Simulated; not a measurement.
A first try at a geometry optimisation of BF₃H₅NSi, SMILES F[B-](F)(F)[NH2+][SiH3], using the program through its Python package.

The script, `run_opt.py`:
```python
# -*- coding: utf-8 -*-
'''Minimum-energy structure of BF3H5NSi.'''

import itertools

import dft as az
from ase import Atoms
from ase.data import atomic_numbers, covalent_radii
import numpy as np


def main():
    atoms = Atoms(['F', 'B', 'F', 'F', 'N', 'Si', 'H', 'H', 'H', 'H', 'H'], positions=[
        [-1.3992, -1.4291, 0.6031],
        [-0.1397, -1.361, -0.0441],
        [0.8603, -1.6156, 0.9417],
        [-0.01, -2.3979, -1.0525],
        [0.1071, -0.0013, -0.738],
        [0.0534, 1.366, 0.4697],
        [-0.605, 0.1705, -1.4393],
        [1.0807, 0.0187, -1.1894],
        [1.1031, 1.1742, 1.5295],
        [0.2908, 2.6254, -0.2008],
        [-1.2761, 1.393, 1.1405],
    ])
    mol = az.Crystal.molecule_from_ase(atoms)

    calc = (
        mol.calculation()
        .basis(gaussian='cc-pVDZ')
        .functional('PBE')
    )
    symbols = [site.symbol for site in mol.cartesian_sites]
    start = np.array([site.position_ang for site in mol.cartesian_sites], dtype=float)
    def progress(event):
        if event['event'] == 'relax_step':
            row = event['data']
            print(f'step {row["step"]:3d}  E = {row["lagrangian_ev"]:.6f} eV  largest force component {row["allowed_force_max_ev_ang"]:.4f} eV/A')


    data = calc.relax(force_tolerance=0.02, max_steps=30).session().execute(on_event=progress).report
    end = np.array(data['positions_ang'])

    print(f'E = {data["free_energy_ev"]:.6f} eV = {data["free_energy_ev"] / 27.211386246:.7f} Ha')
    print('converged:', data['converged'], ' doubts:', data['published_state_doubts'] or 'none')

    # pairs closer than 1.2 times the sum of covalent radii, before or after
    radius = [covalent_radii[atomic_numbers[s]] for s in symbols]
    span = lambda where, i, j: np.linalg.norm(where[i] - where[j])
    bonded = [(i, j) for i, j in itertools.combinations(range(len(symbols)), 2) if min(span(start, i, j), span(end, i, j)) < 1.2 * (radius[i] + radius[j])]
    print('pair        before    after (A)')
    for i, j in bonded:
        print(f'{symbols[i]}{i}-{symbols[j]}{j}'.ljust(10), f'{span(start, i, j):8.4f} {span(end, i, j):8.4f}')

    charges = data['charge_distribution']
    dipole = np.array(charges['dipole_moment_e_ang']) * 4.803205
    print('dipole (D): {:.3f} {:.3f} {:.3f}, length {:.3f}'.format(*dipole, np.linalg.norm(dipole)))
    print('atom  Mulliken   Lowdin')
    for symbol, m, l in zip(symbols, charges['mulliken_charges_e'], charges['lowdin_charges_e']):
        print(f'{symbol:4s} {m:9.3f} {l:8.3f}')
    with open('bf3h5nsi_opt.xyz', 'w') as handle:
        handle.write(f'{len(symbols)}\nrelaxed BF3H5NSi\n')
        handle.writelines(f'{s:2s} {x:11.6f} {y:11.6f} {z:11.6f}\n' for s, (x, y, z) in zip(symbols, end))


if __name__ == '__main__':
    main()
```

```console
$ python run_opt.py
Traceback (most recent call last):
  File "run_opt.py", line 67, in <module>
    main()
    ~~~~^^
  File "run_opt.py", line 41, in main
    data = calc.relax(force_tolerance=0.02, max_steps=30).session().execute(on_event=progress).report
           ^^^^^^^^^^^^^^^^^^^^^^^^^^^^^^^^^^^^^^^^^^^^^^^^^^^^^^^^^^^^^^^^
AttributeError: 'dft.Session' object has no attribute 'execute'
$ echo $?
1
```

What is wrong, and how is it mended?

The fault: a session has to be planned before it's executed. The cap on steps that the faulty run carried goes too. Mended:

`run_opt.py`
```python
# -*- coding: utf-8 -*-
'''Minimum-energy structure of BF3H5NSi.'''

import itertools

import dft as az
from ase import Atoms
from ase.data import atomic_numbers, covalent_radii
import numpy as np


def main():
    atoms = Atoms(['F', 'B', 'F', 'F', 'N', 'Si', 'H', 'H', 'H', 'H', 'H'], positions=[
        [-1.3992, -1.4291, 0.6031],
        [-0.1397, -1.361, -0.0441],
        [0.8603, -1.6156, 0.9417],
        [-0.01, -2.3979, -1.0525],
        [0.1071, -0.0013, -0.738],
        [0.0534, 1.366, 0.4697],
        [-0.605, 0.1705, -1.4393],
        [1.0807, 0.0187, -1.1894],
        [1.1031, 1.1742, 1.5295],
        [0.2908, 2.6254, -0.2008],
        [-1.2761, 1.393, 1.1405],
    ])
    mol = az.Crystal.molecule_from_ase(atoms)

    calc = (
        mol.calculation()
        .basis(gaussian='cc-pVDZ')
        .functional('PBE')
    )
    symbols = [site.symbol for site in mol.cartesian_sites]
    start = np.array([site.position_ang for site in mol.cartesian_sites], dtype=float)
    def progress(event):
        if event['event'] == 'relax_step':
            row = event['data']
            print(f'step {row["step"]:3d}  E = {row["lagrangian_ev"]:.6f} eV  largest force component {row["allowed_force_max_ev_ang"]:.4f} eV/A')


    data = calc.relax(force_tolerance=0.02).session().plan().execute(on_event=progress).report
    end = np.array(data['positions_ang'])

    print(f'E = {data["free_energy_ev"]:.6f} eV = {data["free_energy_ev"] / 27.211386246:.7f} Ha')
    print('converged:', data['converged'], ' doubts:', data['published_state_doubts'] or 'none')

    # pairs closer than 1.2 times the sum of covalent radii, before or after
    radius = [covalent_radii[atomic_numbers[s]] for s in symbols]
    span = lambda where, i, j: np.linalg.norm(where[i] - where[j])
    bonded = [(i, j) for i, j in itertools.combinations(range(len(symbols)), 2) if min(span(start, i, j), span(end, i, j)) < 1.2 * (radius[i] + radius[j])]
    print('pair        before    after (A)')
    for i, j in bonded:
        print(f'{symbols[i]}{i}-{symbols[j]}{j}'.ljust(10), f'{span(start, i, j):8.4f} {span(end, i, j):8.4f}')

    charges = data['charge_distribution']
    dipole = np.array(charges['dipole_moment_e_ang']) * 4.803205
    print('dipole (D): {:.3f} {:.3f} {:.3f}, length {:.3f}'.format(*dipole, np.linalg.norm(dipole)))
    print('atom  Mulliken   Lowdin')
    for symbol, m, l in zip(symbols, charges['mulliken_charges_e'], charges['lowdin_charges_e']):
        print(f'{symbol:4s} {m:9.3f} {l:8.3f}')
    with open('bf3h5nsi_opt.xyz', 'w') as handle:
        handle.write(f'{len(symbols)}\nrelaxed BF3H5NSi\n')
        handle.writelines(f'{s:2s} {x:11.6f} {y:11.6f} {z:11.6f}\n' for s, (x, y, z) in zip(symbols, end))


if __name__ == '__main__':
    main()
```

With that change:

Output of `python run_opt.py`:
```text
step   1  E = -18266.553937 eV  largest force component 4.3008 eV/A
step   2  E = -18266.938779 eV  largest force component 1.8066 eV/A
step   3  E = -18267.013841 eV  largest force component 0.4556 eV/A
step   4  E = -18267.041583 eV  largest force component 0.2288 eV/A
step   5  E = -18267.045147 eV  largest force component 0.0812 eV/A
step   6  E = -18267.045907 eV  largest force component 0.0283 eV/A
step   7  E = -18267.050931 eV  largest force component 0.0503 eV/A
step   8  E = -18267.052499 eV  largest force component 0.0285 eV/A
step   9  E = -18267.057967 eV  largest force component 0.4020 eV/A
step  10  E = -18267.081985 eV  largest force component 0.1572 eV/A
step  11  E = -18267.079249 eV  largest force component 0.4173 eV/A
step  12  E = -18267.092665 eV  largest force component 0.0619 eV/A
step  13  E = -18267.097856 eV  largest force component 0.0890 eV/A
step  14  E = -18267.100171 eV  largest force component 0.1315 eV/A
step  15  E = -18267.102934 eV  largest force component 0.1223 eV/A
step  16  E = -18267.104623 eV  largest force component 0.1987 eV/A
step  17  E = -18267.106821 eV  largest force component 0.0586 eV/A
step  18  E = -18267.108585 eV  largest force component 0.0333 eV/A
step  19  E = -18267.109568 eV  largest force component 0.0647 eV/A
step  20  E = -18267.109979 eV  largest force component 0.0876 eV/A
step  21  E = -18267.110384 eV  largest force component 0.0586 eV/A
step  22  E = -18267.110693 eV  largest force component 0.0083 eV/A
step  23  E = -18267.110798 eV  largest force component 0.0092 eV/A
step  24  E = -18267.110838 eV  largest force component 0.0157 eV/A
E = -18267.110875 eV = -671.3039428 Ha
converged: True  doubts: none
pair        before    after (A)
F0-B1        1.4177   1.3890
B1-F2        1.4271   1.4098
B1-F3        1.4522   1.3890
B1-N4        1.5463   1.6844
N4-Si5       1.8251   1.8552
N4-H6        1.0141   1.0325
N4-H7        1.0733   1.0325
Si5-H8       1.5039   1.4948
Si5-H9       1.4464   1.5094
Si5-H10      1.4894   1.4949
dipole (D): 0.495 5.170 -1.917, length 5.536
atom  Mulliken   Lowdin
F       -0.164    0.294
B        0.113   -1.500
F       -0.182    0.290
F       -0.164    0.294
N       -0.128    0.417
Si       0.235    0.232
H        0.143    0.040
H        0.143    0.040
H        0.017   -0.027
H       -0.030   -0.053
H        0.017   -0.027
```

`bf3h5nsi_opt.xyz`, as written:
```text
11
relaxed BF3H5NSi
F    -1.492431   -1.892476   -0.327883
B    -0.203558   -1.467031   -0.032575
F     0.005296   -1.226141    1.340698
F     0.804080   -2.221858   -0.619367
N    -0.072419    0.063098   -0.724426
Si    0.264688    1.355534    0.563084
H    -0.949037    0.245342   -1.238577
H     0.676788    0.017809   -1.433442
H     1.584003    1.032097    1.187046
H     0.351430    2.660843   -0.189903
H    -0.903439    1.375683    1.495746
```

What to keep in mind:
- Total energies depend on the basis set; only differences at equal settings carry meaning.
- The end point is the stationary point reached from this start; no frequency run checks that it is a minimum, and the basis set is modest.
- The Löwdin charges here are taken after orthogonalising the functions within each atom; they differ from plain Löwdin charges, and their signs can be unphysical.
- Run time: 2 min on 1 thread of Arm Neoverse V1 (shared host), peak memory 0.23 GiB.
